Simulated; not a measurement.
# Al3Pt2: a trial structure relaxed, part 3 of 3

Where does Al3Pt2 go from the start given, tetradymite type (R-3m, No. 166)?

DFT PBE, scalar-relativistic, plane waves, PAW. Earlier steps stand in the parts before.

## (4) Full relaxation

input.yaml

```yaml
crystal:
  lattice:
    - [1.4679459732, 0.8475190028, 10.3603232094]
    - [-1.4679459732, 0.8475190028, 10.3603232094]
    - [0.0, -1.6950380056, 10.3603232094]
  atoms:
    - { symbol: Al, position: [0.0, 0.0, 0.0] }
    - { symbol: Al, position: [0.2027677241, 0.2027677241, 0.2027677241] }
    - { symbol: Al, position: [0.7972322759, 0.7972322759, 0.7972322759] }
    - { symbol: Pt, position: [0.3985743686, 0.3985743686, 0.3985743686] }
    - { symbol: Pt, position: [0.6014256314, 0.6014256314, 0.6014256314] }
basis:
  ecutwfc: 420
kpoints:
  mp_grid: { grid: [12, 12, 12] }
hamiltonian:
  xc: pbe
scf:
  occupations: { method: gaussian, width: 0.1 }
output:
  forces: true
  stress: true
  eigenvalues: true
relax:
  adjacent_minimum: "off"
  f_tol: 0.01
  max_steps: 80
  cell: { stress_tol: 0.05 }
```

Command:

```sh
$ dft run input.yaml --threads 1 --pin off --max-ram 2560MiB --backend cpu --events-out ev --progress --plain --runs-dir out
```

Standard output:

```text
Warning: RAYON_NUM_THREADS=1 ignored (pool sized by the plan → 1); use --threads N
basis.fft_grid_basis auto: the FFT boxes are laid along the combinations [[1, 0, -1], [0, 1, -1], [0, 0, 1]] of the cell's own vectors, 2.936, 2.936 and 10.498 Å long. The dense box has 20×20×72 points. Along the cell's own vectors, as sized, it would have 72×72×72, 12.96 times as many. Of the 12 symmetry operations that the crystal satisfies within crystal.symmetry.tolerance (time reversal apart; of a slab, those that keep its plane) the dense box along the cell's own vectors carries 12, and the one as laid loses 8 of those. basis.fft_grid_basis: typed keeps the cell's own vectors: state it where this run's energies or levels are differenced outside the engine with another run's, or held beside a run that keeps those vectors.
Engine: dft, x86_64-unknown-linux-gnu
Pseudopotentials: kind: paw
Pseudopotential: Al, paw, valence charge 3, recommended cutoff 420 eV (normal), Al.paw
Pseudopotential: Pt, paw, valence charge 18, recommended cutoff 420 eV (normal), Pt.paw
Functional definition: PBE
  parameter kappa = 0.804
  parameter beta = 0.06672455060314922
  exchange = pbe_x(kappa = kappa, mu = beta*pi^2/3)
  correlation = pbe_c(beta = beta)
Crystal: 5 atoms, lattice volume = 77.336 Å³
Basis set: ecut = 420 eV, 1493 PW (Γ), FFT grids on a1−a3, a2−a3, a3, exchange–correlation on 40×40×144 points (8 copies of the dense FFT grid, shifted against one another)
Bands: 28, of which v1, the nominal top of the filled ones, is band 23 counted from 1 (22 counted from 0)
Symmetry: 12 space group operations
Space group: R-3m (ITA 166), of the structure as read, at distance tolerance 4.3e-5 Å
k-points: 189 of 1728
Non-local potential: Al, projectors of the file, l = 0: 2, l = 1: 2, l = 2: 1
Non-local potential: Pt, projectors of the file, l = 0: 3, l = 1: 2, l = 2: 2, l = 3: 1
PAW form: soft (Blöchl's): semilocal exchange-correlation on the pseudo side does not see the compensation charge
PAW one-centre angular grid: Al, 110 points (default); XC on 64 Gauss nodes
PAW one-centre angular grid: Pt, 590 points (default); XC on 64 Gauss nodes
Initial density: superposition of atomic densities (neutral atoms: chi_scale 0, normalization atom), corrected by the library's trained network
Initial wavefunctions: pseudopotential atomic-orbital guess
Functional: x = pbe(κ = 0.804, μ = 0.2195149727645171), c = pbe(β = 0.06672455060314922)
SCF iter   1: F=—  HF=-26661.739231 eV  |F-HF|=—  |Δ(HF+E_count)|=         —  Δρ=3.30e-3  dr2=1.04e-2  ethr=1.77e-3  ⟨swp⟩=6.9  Hψ=24308  notcnv=0
preconditioner: auto → Kerker (q_TF=auto, 2.493 Å⁻¹)  [metal: Δε(μ)=0.040 eV  Ē_g=7.549 eV  σ=0.100 eV  W_gap=0.22  n_scr=14 (ndim 8)  ℏωp=22.7 eV  f_vac=0.000  D(μ)=1.00/eV (n_scr^D=4)]
SCF iter   2: F=—  HF=-26661.738922 eV  |F-HF|=—  |Δ(HF+E_count)|=   3.09e-4  Δρ=1.94e-3  dr2=4.82e-3  ethr=2.30e-5  ⟨swp⟩=1.8  Hψ=7133  notcnv=0
SCF iter   3: F=—  HF=-26661.738168 eV  |F-HF|=—  |Δ(HF+E_count)|=   7.54e-4  Δρ=3.46e-4  dr2=1.19e-4  ethr=1.07e-5  ⟨swp⟩=2.2  Hψ=7639  notcnv=0
SCF iter   4: F=—  HF=-26661.738143 eV  |F-HF|=—  |Δ(HF+E_count)|=   2.48e-5  Δρ=1.30e-4  dr2=1.49e-5  ethr=2.64e-7  ⟨swp⟩=2.1  Hψ=7291  notcnv=0
SCF iter   5: F=—  HF=-26661.738098 eV  |F-HF|=—  |Δ(HF+E_count)|=   4.45e-5  Δρ=2.10e-5  dr2=7.21e-7  ethr=3.31e-8  ⟨swp⟩=2.2  Hψ=7750  notcnv=0
SCF iter   6: F=-26661.738098 eV  HF=-26661.738098 eV  |F-HF|=2.32e-8  |Δ(HF+E_count)|=   4.33e-8  Δρ=4.09e-6  dr2=3.00e-8  ethr=2.22e-10  ⟨swp⟩=7.5  Hψ=22018  notcnv=0
SCF 1 converged in 6 iterations: F = -26661.738098 eV  dr2 = 3.00e-8
relax step   1: F+E_penalty+E_count = -26661.73809829 eV  Δ(F+E_penalty+E_count) = +0.000e0 eV  max|allowed force component| = 2.706e-1 eV/Å  Δτ_max = 0.0000 Å  P = -0.316 GPa  Ω = 77.336 Å³  (6 SCF iters, dr2 threshold 1.00e-7 eV, accepted)
Crystal: 5 atoms, lattice volume = 77.506 Å³
Initial density: handed on by an earlier stage of this run
Initial wavefunctions: those handed on with the density
iter 1 solved again at ethr=3.46e-5 eV; its pass at ethr=3.10e-3 eV (dr2=1.56e-2 eV) is discarded
SCF iter   1: F=—  HF=-26661.746204 eV  |F-HF|=—  |Δ(HF+E_count)|=         —  Δρ=1.85e-3  dr2=1.45e-2  ethr=3.46e-5  ⟨swp⟩=1.6  Hψ=23409  notcnv=0
preconditioner: auto → Kerker (q_TF=auto, 2.492 Å⁻¹)  [metal: Δε(μ)=0.014 eV  Ē_g=7.606 eV  σ=0.100 eV  W_gap=0.08  n_scr=14 (ndim 8)  ℏωp=22.7 eV  f_vac=0.000  D(μ)=0.88/eV (n_scr^D=4)]
SCF iter   2: F=—  HF=-26661.744976 eV  |F-HF|=—  |Δ(HF+E_count)|=   1.23e-3  Δρ=1.13e-3  dr2=7.12e-3  ethr=3.23e-5  ⟨swp⟩=1.0  Hψ=5292  notcnv=0
SCF iter   3: F=—  HF=-26661.743908 eV  |F-HF|=—  |Δ(HF+E_count)|=   1.07e-3  Δρ=1.97e-4  dr2=3.52e-4  ethr=1.58e-5  ⟨swp⟩=1.6  Hψ=5524  notcnv=0
SCF iter   4: F=—  HF=-26661.743862 eV  |F-HF|=—  |Δ(HF+E_count)|=   4.60e-5  Δρ=5.93e-5  dr2=5.36e-6  ethr=7.82e-7  ⟨swp⟩=1.6  Hψ=5598  notcnv=0
SCF iter   5: F=—  HF=-26661.743862 eV  |F-HF|=—  |Δ(HF+E_count)|=   6.28e-7  Δρ=1.73e-5  dr2=5.66e-7  ethr=1.19e-8  ⟨swp⟩=2.1  Hψ=7391  notcnv=0
SCF iter   6: F=-26661.743862 eV  HF=-26661.743862 eV  |F-HF|=5.42e-9  |Δ(HF+E_count)|=   9.23e-8  Δρ=3.84e-6  dr2=1.06e-8  ethr=1.11e-9  ⟨swp⟩=5.3  Hψ=20046  notcnv=0
SCF 2 converged in 6 iterations: F = -26661.743862 eV  dr2 = 1.06e-8
relax step   2: F+E_penalty+E_count = -26661.74386168 eV  Δ(F+E_penalty+E_count) = -5.763e-3 eV  max|allowed force component| = 5.300e-2 eV/Å  Δτ_max = 0.0274 Å  P = +0.064 GPa  Ω = 77.506 Å³  energy of the carried Pulay correction = -7.027e-5 eV  (6 SCF iters, dr2 threshold 5.00e-7 eV, accepted)
Crystal: 5 atoms, lattice volume = 77.462 Å³
iter 1 solved again at ethr=1.53e-6 eV; its pass at ethr=3.10e-3 eV (dr2=6.90e-4 eV) is discarded
SCF iter   1: F=—  HF=-26661.744683 eV  |F-HF|=—  |Δ(HF+E_count)|=         —  Δρ=8.04e-4  dr2=6.89e-4  ethr=1.53e-6  ⟨swp⟩=2.1  Hψ=22353  notcnv=0
preconditioner: auto → Kerker (q_TF=auto, 2.492 Å⁻¹)  [metal: Δε(μ)=0.013 eV  Ē_g=7.574 eV  σ=0.100 eV  W_gap=0.08  n_scr=14 (ndim 8)  ℏωp=22.7 eV  f_vac=0.000  D(μ)=0.89/eV (n_scr^D=4)]
SCF iter   2: F=—  HF=-26661.744604 eV  |F-HF|=—  |Δ(HF+E_count)|=   7.87e-5  Δρ=4.45e-4  dr2=3.03e-4  ethr=1.53e-6  ⟨swp⟩=1.0  Hψ=5292  notcnv=0
SCF iter   3: F=—  HF=-26661.744554 eV  |F-HF|=—  |Δ(HF+E_count)|=   4.95e-5  Δρ=5.54e-5  dr2=2.91e-5  ethr=6.72e-7  ⟨swp⟩=2.5  Hψ=7644  notcnv=0
SCF iter   4: F=—  HF=-26661.744537 eV  |F-HF|=—  |Δ(HF+E_count)|=   1.76e-5  Δρ=1.40e-5  dr2=2.61e-7  ethr=6.47e-8  ⟨swp⟩=1.4  Hψ=5450  notcnv=0
iter 5 did not close the SCF: its close was put off for the readings that it lacked (scf_convergence_deferred on its scf_iter line)
SCF iter   5: F=-26661.744537 eV  HF=-26661.744537 eV  |F-HF|=6.50e-9  |Δ(HF+E_count)|=   7.55e-9  Δρ=5.49e-6  dr2=1.79e-8  ethr=5.81e-10  ⟨swp⟩=2.1  Hψ=6600  notcnv=0
SCF iter   6: F=-26661.744537 eV  HF=-26661.744537 eV  |F-HF|=3.31e-10  |Δ(HF+E_count)|=   2.37e-9  Δρ=1.23e-6  dr2=8.84e-10  ethr=3.99e-11  ⟨swp⟩=2.0  Hψ=16387  notcnv=0
SCF 3 converged in 6 iterations: F = -26661.744537 eV  dr2 = 8.84e-10
relax step   3: F+E_penalty+E_count = -26661.74453675 eV  Δ(F+E_penalty+E_count) = -6.751e-4 eV  max|allowed force component| = 1.203e-2 eV/Å  Δτ_max = 0.0064 Å  P = -0.018 GPa  Ω = 77.462 Å³  energy of the carried Pulay correction = -5.225e-5 eV  (6 SCF iters, dr2 threshold 1.76e-7 eV, accepted)
Crystal: 5 atoms, lattice volume = 77.444 Å³
iter 1 solved again at ethr=4.22e-8 eV; its pass at ethr=3.10e-3 eV (dr2=1.90e-5 eV) is discarded
SCF iter   1: F=—  HF=-26661.744580 eV  |F-HF|=—  |Δ(HF+E_count)|=         —  Δρ=1.84e-4  dr2=1.99e-5  ethr=4.22e-8  ⟨swp⟩=2.1  Hψ=22216  notcnv=0
preconditioner: auto → Kerker (q_TF=auto, 2.492 Å⁻¹)  [metal: Δε(μ)=0.013 eV  Ē_g=7.579 eV  σ=0.100 eV  W_gap=0.07  n_scr=14 (ndim 8)  ℏωp=22.7 eV  f_vac=0.000  D(μ)=0.89/eV (n_scr^D=4)]
SCF iter   2: F=—  HF=-26661.744564 eV  |F-HF|=—  |Δ(HF+E_count)|=   1.53e-5  Δρ=9.96e-5  dr2=7.65e-6  ethr=4.22e-8  ⟨swp⟩=1.0  Hψ=5292  notcnv=0
SCF iter   3: F=—  HF=-26661.744564 eV  |F-HF|=—  |Δ(HF+E_count)|=   2.58e-7  Δρ=9.72e-6  dr2=7.92e-7  ethr=1.70e-8  ⟨swp⟩=2.3  Hψ=7965  notcnv=0
SCF iter   4: F=—  HF=-26661.744564 eV  |F-HF|=—  |Δ(HF+E_count)|=   7.15e-8  Δρ=2.44e-6  dr2=3.29e-8  ethr=1.76e-9  ⟨swp⟩=1.1  Hψ=5307  notcnv=0
iter 5 did not close the SCF: its close was put off for the readings that it lacked (scf_convergence_deferred on its scf_iter line)
SCF iter   5: F=-26661.744564 eV  HF=-26661.744564 eV  |F-HF|=4.44e-10  |Δ(HF+E_count)|=   2.61e-9  Δρ=1.00e-6  dr2=7.64e-10  ethr=7.32e-11  ⟨swp⟩=1.4  Hψ=5403  notcnv=0
SCF iter   6: F=-26661.744564 eV  HF=-26661.744564 eV  |F-HF|=6.55e-11  |Δ(HF+E_count)|=  5.82e-11  Δρ=3.02e-7  dr2=8.47e-11  ethr=1.70e-12  ⟨swp⟩=2.0  Hψ=16168  notcnv=0
SCF 4 converged in 6 iterations: F = -26661.744564 eV  dr2 = 8.47e-11
relax step   4: F+E_penalty+E_count = -26661.74456402 eV  Δ(F+E_penalty+E_count) = -2.727e-5 eV  max|allowed force component| = 1.158e-3 eV/Å  Δτ_max = 0.0015 Å  P = +0.005 GPa  Ω = 77.444 Å³  energy of the carried Pulay correction = -4.461e-5 eV  (6 SCF iters, dr2 threshold 9.04e-9 eV, accepted)
Initial wavefunctions: pseudopotential atomic-orbital guess (no wavefunctions were taken with the density)
iter 1 solved again at ethr=9.07e-8 eV; its pass at ethr=3.10e-3 eV (dr2=4.08e-5 eV) is discarded
SCF iter   1: F=—  HF=-26661.744612 eV  |F-HF|=—  |Δ(HF+E_count)|=         —  Δρ=2.71e-5  dr2=2.28e-8  ethr=9.07e-8  ⟨swp⟩=3.0  Hψ=37158  notcnv=0
preconditioner: auto → Kerker (q_TF=auto, 2.492 Å⁻¹)  [metal: Δε(μ)=0.012 eV  Ē_g=7.579 eV  σ=0.100 eV  W_gap=0.07  n_scr=14 (ndim 8)  ℏωp=22.7 eV  f_vac=0.000  D(μ)=0.88/eV (n_scr^D=4)]
SCF iter   2: F=—  HF=-26661.744600 eV  |F-HF|=—  |Δ(HF+E_count)|=   1.17e-5  Δρ=1.37e-5  dr2=4.81e-9  ethr=5.08e-11  ⟨swp⟩=2.1  Hψ=9273  notcnv=0
SCF iter   3: F=—  HF=-26661.744600 eV  |F-HF|=—  |Δ(HF+E_count)|=   2.97e-7  Δρ=5.20e-6  dr2=7.37e-10  ethr=1.07e-11  ⟨swp⟩=1.0  Hψ=5292  notcnv=0
iter 4 did not close the SCF: its close was put off for the readings that it lacked (scf_convergence_deferred on its scf_iter line)
SCF iter   4: F=-26661.744601 eV  HF=-26661.744601 eV  |F-HF|=7.28e-12  |Δ(HF+E_count)|=   4.99e-8  Δρ=1.23e-7  dr2=1.44e-11  ethr=1.64e-12  ⟨swp⟩=1.1  Hψ=5593  notcnv=0
iter 5 did not close the SCF: its close was put off for the readings that it lacked (scf_convergence_deferred on its scf_iter line)
SCF iter   5: F=-26661.744601 eV  HF=-26661.744601 eV  |F-HF|=1.46e-11  |Δ(HF+E_count)|=    0.00e0  Δρ=4.91e-8  dr2=3.89e-12  ethr=1.00e-12  ⟨swp⟩=1.0  Hψ=5292  notcnv=0
iter 6 did not close the SCF: its close was put off for the readings that it lacked (scf_convergence_deferred on its scf_iter line)
SCF iter   6: F=-26661.744601 eV  HF=-26661.744601 eV  |F-HF|=3.64e-12  |Δ(HF+E_count)|=  7.28e-12  Δρ=1.94e-8  dr2=5.19e-13  ethr=1.00e-12  ⟨swp⟩=1.0  Hψ=5292  notcnv=0
iter 7 did not close the SCF: its close was put off for the readings that it lacked (scf_convergence_deferred on its scf_iter line)
SCF iter   7: F=-26661.744601 eV  HF=-26661.744601 eV  |F-HF|=7.28e-12  |Δ(HF+E_count)|=  7.28e-12  Δρ=6.55e-9  dr2=5.61e-14  ethr=1.00e-12  ⟨swp⟩=1.0  Hψ=5292  notcnv=0
SCF iter   8: F=-26661.744601 eV  HF=-26661.744601 eV  |F-HF|=3.64e-12  |Δ(HF+E_count)|=  7.28e-12  Δρ=8.50e-10  dr2=8.24e-16  ethr=1.00e-12  ⟨swp⟩=1.0  Hψ=11467  notcnv=0
SCF 5 converged in 8 iterations: F = -26661.744601 eV  dr2 = 8.24e-16
relax step   5: F+E_penalty+E_count = -26661.74460055 eV  Δ(F+E_penalty+E_count) = -3.653e-5 eV  max|allowed force component| = 1.149e-3 eV/Å  Δτ_max = 0.0000 Å  P = +0.005 GPa  Ω = 77.444 Å³  stress off target by 6.17e-3 GPa  SCF on the basis re-selected at this cell (its energy is not comparable with the rows above)  (8 SCF iters)
basis re-selected at this cell: Δ(F+E_penalty+E_count) = -3.653e-5 eV, ΔP = -0.000 GPa vs the last step (what re-selecting the basis moved, of the pressure what is left beyond the Pulay correction that the steps carried, after the strain that the cell walked since its last selection, with what the two solves' SCF thresholds leave and, on support functions, any second-order correction that the steps lacked; it is no measure of the basis error at this ecutwfc). This SCF's stress stands 6.17e-3 GPa from its target on what of the cell is left free (relax.cell.stress_tol is 5.00e-2 GPa) and its largest allowed force component is 1.15e-3 eV/Å (relax.f_tol is 1.00e-2 eV/Å): within both
SCF converged after 8 iterations
Free energy (F): -26661.744601 eV
Harris-Foulkes:  -26661.744601 eV  (|F-HF|=3.64e-12)
Internal energy: -26661.740178 eV  (E = F + TS)
E sigma→0 (E₀):  -26661.742389 eV
Entropy (-TS):   -0.004422 eV (-0.884 meV/atom)
Fermi energy:    14.283362 eV
--- Per-component energies (eV) ---
  E_band       = -510.769738
  E_kinetic    = 1348.662092
  E_local      = -6385.616000  (includes V_loc(G=0)·N_el)
  E_nonlocal   = 428.201289
  E_hartree    = 2691.058601
  E_xc         = -645.457190
  E_vxc        = -696.158651  (∫ρ·V_xc dr)
  E_paw        = -20309.924195  (= ΣΔE_a)
  E_vpaw       = -587.976051  (= ΣTr[D̂ρ^β])
  E_aug_tail   = 0.000383  (compensation charges beyond the density's cutoff)
  E_ewald      = -3788.665158
  E_smearing   = -0.004422  (= −TS)
  E_closure    = -0.000000  (closes the sum)
  Σ components = -26661.744601   (vs F -26661.744601, Δ=0.00e0)
--- Forces (eV/Å), atoms counted from 1 ---
  atom   1  Al     0.00000000     0.00000000     0.00000000
  atom   2  Al     0.00000000     0.00000000     0.00083249
  atom   3  Al    -0.00000000    -0.00000000    -0.00083249
  atom   4  Pt    -0.00000000     0.00000000     0.00114885
  atom   5  Pt     0.00000000    -0.00000000    -0.00114885
  max |Σ_I F_I| component: 9.25e-18 eV/Å
--- Stress (GPa, compression-positive) ---
        0.006173      -0.000000      -0.000000
       -0.000000       0.006173      -0.000000
       -0.000000      -0.000000       0.002944
  P = ⅓ Tr σ = 0.0051 GPa (0.051 kbar)
--- Band table (eV; the first three rows and the last of 189) ---
  k-point 0: bands = ["-84.4608", "-84.4608", "-38.8409", "-38.8399", "-38.5469", "-38.5469", "-38.5468", "-38.5468", "3.2514", "4.7905", "4.8426", "7.8268", "8.1477", "10.5819", "10.5819", "10.5909", "10.5909", "10.7885", "10.9741", "11.8146", "11.8146", "11.8777", "11.8777", "17.0578", "19.5327", "23.7733", "24.6464", "24.6464"]
  k-point 1: bands = ["-84.4602", "-84.4602", "-38.8393", "-38.8384", "-38.5596", "-38.5596", "-38.5501", "-38.5500", "3.4285", "4.8985", "5.0647", "7.9637", "8.2678", "10.4180", "10.4312", "10.6951", "10.7251", "10.7355", "10.8019", "11.7644", "11.8357", "11.9993", "12.0395", "17.2854", "19.6439", "22.4705", "23.4289", "23.4867"]
  k-point 2: bands = ["-84.4585", "-84.4585", "-38.8349", "-38.8341", "-38.5945", "-38.5945", "-38.5588", "-38.5588", "3.9475", "5.2729", "5.6396", "8.2929", "8.6012", "10.0427", "10.1546", "10.4243", "10.5622", "11.1262", "11.1428", "11.6425", "11.7316", "12.2552", "12.5000", "17.8347", "19.7952", "19.9554", "21.2461", "22.2593"]
  k-point 188: bands = ["-84.4608", "-84.4608", "-38.8409", "-38.8399", "-38.5469", "-38.5469", "-38.5468", "-38.5468", "3.6238", "3.6860", "6.4381", "6.6023", "8.3897", "10.0979", "10.5818", "10.5818", "10.5910", "10.5910", "11.8134", "11.8134", "11.8790", "11.8790", "12.2234", "15.8911", "21.0087", "22.9492", "24.5984", "24.5984"]
--- Relaxed structure (4 steps of the walk, 4 accepted, 1 SCFs on fresh bases) ---
  F+E_penalty+E_count = -26661.74460055 eV   max|allowed force component| = 1.149e-3 eV/Å   (the final SCF, on the basis selected at the relaxed cell)
  cell:  # Å, volume = 77.4439 Å³
    - [1.4705386704626713, 0.8490158972453801, 10.338176362219075]
    - [-1.4705386704626713, 0.8490158972453801, 10.338176362219075]
    - [1.2118828647709916e-33, -1.6980317944907575, 10.338176362219075]
  atoms:
    - { symbol: Al, position: [-5.5813042409171865e-21, -5.581304240917145e-21, -5.581304240916771e-21] }
    - { symbol: Al, position: [0.2034239372136662, 0.2034239372136662, 0.20342393721366617] }
    - { symbol: Al, position: [0.7965760627863335, 0.7965760627863335, 0.7965760627863333] }
    - { symbol: Pt, position: [0.39869764767543425, 0.39869764767543425, 0.3986976476754342] }
    - { symbol: Pt, position: [0.6013023523245659, 0.6013023523245659, 0.6013023523245659] }
```

Wall time 46 s (1 thread of Intel Xeon 6975P-C (Granite Rapids), shared host); peak memory 0.62 GiB.

The steps of the relaxation:

| step | energy from step 1 (eV/cell) | largest force component (eV/Å) | pressure (GPa) | volume (Å³) |
| --- | --- | --- | --- | --- |
| 1 | 0.0000 | 0.2706 | -0.32 | 77.34 |
| 2 | -0.0058 | 0.0530 | 0.06 | 77.51 |
| 3 | -0.0064 | 0.0120 | -0.02 | 77.46 |
| 4 | -0.0065 | 0.0012 | 0.01 | 77.44 |
| 5 | -0.0065 | 0.0011 | 0.01 | 77.44 |

Step 1 is the start. Step 5 repeats the geometry before it on a plane-wave basis chosen anew for that cell, so its energy need not be comparable with the rows above.

Lengths and angles in the start's conventional setting:

|  | before | after | change |
| --- | --- | --- | --- |
| a (Å) | 2.936 | 2.941 | +0.2 % |
| b (Å) | 2.936 | 2.941 | +0.2 % |
| c (Å) | 31.081 | 31.015 | -0.2 % |
| volume (Å³/atom) | 15.47 | 15.49 | +0.1 % |
| shortest distance (Å) | 2.643 | 2.625 | -0.7 % |
| space group (0.01 Å) | R-3m | R-3m | same |

Forces and stress were held to the start's 12 operations: a distortion of lower symmetry was not tested.

## (5) Changed: ecutwfc 500 eV, dispersion d3bjatm, pseudopotentials.kind nc

input.yaml

```yaml
crystal:
  lattice:
    - [1.4705386705, 0.8490158972, 10.3381763622]
    - [-1.4705386705, 0.8490158972, 10.3381763622]
    - [0.0, -1.6980317945, 10.3381763622]
  atoms:
    - { symbol: Al, position: [0.0, 0.0, 0.0] }
    - { symbol: Al, position: [0.2034239372, 0.2034239372, 0.2034239372] }
    - { symbol: Al, position: [0.7965760628, 0.7965760628, 0.7965760628] }
    - { symbol: Pt, position: [0.3986976477, 0.3986976477, 0.3986976477] }
    - { symbol: Pt, position: [0.6013023523, 0.6013023523, 0.6013023523] }
basis:
  ecutwfc: "500 eV"
kpoints:
  mp_grid: { grid: [12, 12, 12] }
hamiltonian:
  xc: pbe
  dispersion: d3bjatm
  pseudopotentials: { kind: nc }
scf:
  occupations: { method: gaussian, width: 0.1 }
output:
  forces: true
  eigenvalues: true
  stress: true
```

Command:

```sh
$ dft run input.yaml --threads 1 --pin off --max-ram 2560MiB --backend cpu --events-out ev --progress --plain --runs-dir out
```

Standard output, cut to the lines that bear on the results:

```text
Warning: basis.ecutwfc = 500 eV is below the records' recommended 1142.878222 eV, and the density's cutoff is lower with it unless basis.ecutrho_ratio is high enough to keep the records' density cutoff: compare with a run at a higher cutoff
Warning: RAYON_NUM_THREADS=1 ignored (pool sized by the plan → 1); use --threads N
[...]
Pseudopotentials: kind: nc
Pseudopotential: Al, nc, valence charge 3, recommended cutoff 544.227725 eV (normal), Al.nc.paw
Pseudopotential: Pt, nc, valence charge 18, recommended cutoff 1142.878222 eV (normal), Pt.nc.paw
[... 1 set-up line as earlier in the session ...]
[...]
Fermi energy:    14.384364 eV
[...]
--- Forces (eV/Å), atoms counted from 1 ---
  atom   1  Al     0.00000000     0.00000000    -0.00000000
  atom   2  Al     0.00000000     0.00000000    -0.08771156
  atom   3  Al     0.00000000    -0.00000000     0.08771156
  atom   4  Pt     0.00000000     0.00000000    -0.03838693
  atom   5  Pt    -0.00000000    -0.00000000     0.03838693
[...]
--- Stress (GPa, compression-positive) ---
       -3.523142       0.000000      -0.000000
        0.000000      -3.523142      -0.000000
       -0.000000      -0.000000      -2.788617
  P = ⅓ Tr σ = -3.2783 GPa (-32.783 kbar)
--- Band table (eV; the first three rows and the last of 189) ---
[...]
```

Run time: 14 s. Hardware: 1 thread of Intel Xeon 6975P-C (Granite Rapids), shared host; peak memory 0.54 GiB.

| run | ending | energy change | pressure (GPa) | gap (eV) | force (eV/Å) | cycles | time |
| --- | --- | --- | --- | --- | --- | --- | --- |
| step 4 | converged | - | 0.0 | 0.00 | 0.00 | - | 46 s |
| variant | converged | not comparable | -3.3 | 0.00 | 0.09 | 9 | 14 s |

A change of potentials puts the total energy on another scale; the pressure goes from 0.0 to -3.3 GPa and the largest force goes from 0.00 to 0.09 eV/Å. The cutoff and dispersion term changed too. The cutoff is under what these potentials recommend, as the log warns, so basis error is mixed in.

## (6) Results

This closing draws on all 3 parts. Changes of volume or cell count from the first structure of part 1.

Formation energies count from the elements, computed with the same settings in runs not shown here.

```
                          quantity                                                                        value
               cell (conventional)  a = 2.941 Å, b = 2.941 Å, c = 31.015 Å, α = 90.00°, β = 90.00°, γ = 120.00°
                       space group                                                               R-3m (No. 166)
                            volume                                                                15.49 Å³/atom
                   gap on the mesh                                                                 none (metal)
formation energy from the elements                                                               -0.639 eV/atom
```

What this shows: The space group stayed R-3m, and from the first guess the volume went from 16.04 to 15.49 Å³/atom. With -0.64 eV/atom it lies under the elements, which doesn't yet make it stable against other compounds of them. The runs treat Pt without spin-orbit coupling.
